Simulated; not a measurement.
**BrH7OSi3: vertical energies of changing the electron count**

What does it cost to change the electron count of BrH7OSi3? A script is to give vertical energies of changing the electron count; the system is BrH7OSi3.

Program: the Python package of the program. Level of theory: r2SCAN+D4/def2-SVPD. These are calculated values, not measurements.

## 1. The structure

Bond lengths: Si1–Si2 2.311 Å, Si2–O3 1.657 Å, O3–Si4 1.652 Å, Si4–Br5 2.211 Å, Si1–H6 1.489 Å, Si1–H7 1.489 Å, Si1–H8 1.489 Å, Si2–H9 1.486 Å, Si2–H10 1.486 Å, Si4–H11 1.483 Å, Si4–H12 1.483 Å. Angles (14 of 19 angles, heavy atoms first): Si1–Si2–O3 110.9°, Si2–O3–Si4 139.4°, O3–Si4–Br5 108.8°, Si1–Si2–H9 110.4°, Si1–Si2–H10 110.6°, O3–Si2–H9 108.9°, O3–Si2–H10 108.4°, Si2–Si1–H6 110.7°, Si2–Si1–H7 110.6°, Si2–Si1–H8 110.9°, O3–Si4–H11 109.4°, O3–Si4–H12 110.0°, Br5–Si4–H11 109.1°, Br5–Si4–H12 109.7°.

No structure file is read: the coordinates are typed or built in the script.

## 2. The script

The input, ip_brh7osi3.py:

```python
# -*- coding: utf-8 -*-
"""Vertical ionisation energy of BrH7OSi3."""

import dft


def energy_of(molecule, charge=0, unpaired=0):
    calc = (
        molecule.calculation()
        .basis(gaussian="def2-SVPD")
        .functional("r2scan", dispersion="d4")
    )
    if charge:
        calc = calc.charge(charge)
    if unpaired:
        calc = calc.spin("collinear", total=unpaired)
    return calc.run().report["free_energy_ev"]

GEOMETRY = """
Si   -2.41320   -0.23890   -0.53270
Si   -0.50000    0.48530    0.54220
O     0.81030   -0.42350    0.09340
Si    2.46030   -0.34860    0.13210
Br    3.15400    0.95100   -1.51620
H    -2.70170   -1.66030   -0.19480
H    -3.58690    0.58030   -0.12280
H    -2.26510   -0.13250   -2.01030
H    -0.23130    1.90950    0.21570
H    -0.65880    0.38220    2.01630
H     3.01850   -1.70940   -0.05390
H     2.91380    0.20470    1.43110
"""


def main():
    system = dft.Crystal.molecule()
    for line in GEOMETRY.strip().splitlines():
        symbol, *xyz = line.split()
        system = system.atom(symbol, [float(v) for v in xyz])

    # total-energy differences at one geometry
    parent = energy_of(system, 0, 0)
    cation = energy_of(system, 1, 1)
    print(f"E(N)   = {parent:.5f} eV")
    print(f"E(N-1) = {cation:.5f} eV  (1 unpaired)")
    print(f"vertical ionisation energy {cation - parent:.3f} eV")


if __name__ == "__main__":
    main()
```

## 3. The calls as engine input

The engine receives this input (first run):

```yaml
crystal:
  periodic: [false, false, false]
  atoms:
    - { symbol: Si, position_ang: [-2.4132, -0.2389, -0.5327] }
    - { symbol: Si, position_ang: [-0.5, 0.4853, 0.5422] }
    - { symbol: O, position_ang: [0.8103, -0.4235, 0.0934] }
    - { symbol: Si, position_ang: [2.4603, -0.3486, 0.1321] }
    - { symbol: Br, position_ang: [3.154, 0.951, -1.5162] }
    - { symbol: H, position_ang: [-2.7017, -1.6603, -0.1948] }
    - { symbol: H, position_ang: [-3.5869, 0.5803, -0.1228] }
    - { symbol: H, position_ang: [-2.2651, -0.1325, -2.0103] }
    - { symbol: H, position_ang: [-0.2313, 1.9095, 0.2157] }
    - { symbol: H, position_ang: [-0.6588, 0.3822, 2.0163] }
    - { symbol: H, position_ang: [3.0185, -1.7094, -0.0539] }
    - { symbol: H, position_ang: [2.9138, 0.2047, 1.4311] }
basis:
  gaussian:
    orbitals: def2-SVPD
hamiltonian:
  xc: r2scan
  dispersion: d4
```

## 4. Launch

Launch:

```console
> python ip_brh7osi3.py
```

What it wrote:

```text
E(N)   = -95822.86480 eV
E(N-1) = -95813.18604 eV  (1 unpaired)
vertical ionisation energy 9.679 eV
```

Wall time 3.2 min (1 thread of Arm Neoverse V2, shared host); peak memory 0.83 GiB.

## 5. Inputs of later runs

The engine's inputs for the other runs:

Run 2, against run 1:

```diff
@@ -21,0 +22,4 @@
+magnetization:
+  spin_polarized: true
+  initial_magnetization: 1.0
+total_charge: 1.0
```

## 6. What each run gave

From the records of these 2 runs:

```
run               system  unpaired or total moment  energy (eV)  <S²>  SCF cycles  CPU time (s)
  1             BrH7OSi3                   not set  -95822.8648  0.00          16            22
  2  BrH7OSi3, charge +1                         1  -95813.1860  0.75          64           170
```

Totals carry meaning only in balanced differences at one level of theory.

## 7. Outcome

```
                  quantity     value
vertical ionisation energy  9.679 eV
             runs compared         2
```

**Reading.** The ionisation energy is a difference of two total energies at the neutral geometry. At this unrelaxed geometry removing an electron costs 9.68 eV. The geometry is a force-field or estimated start, not a minimum of this method, and the basis set is short of its limit. All parts are taken at fixed geometry, without zero-point energy. At an unrelaxed start these energies can be a whole eV from those at the minimum, and a small affinity can change sign.
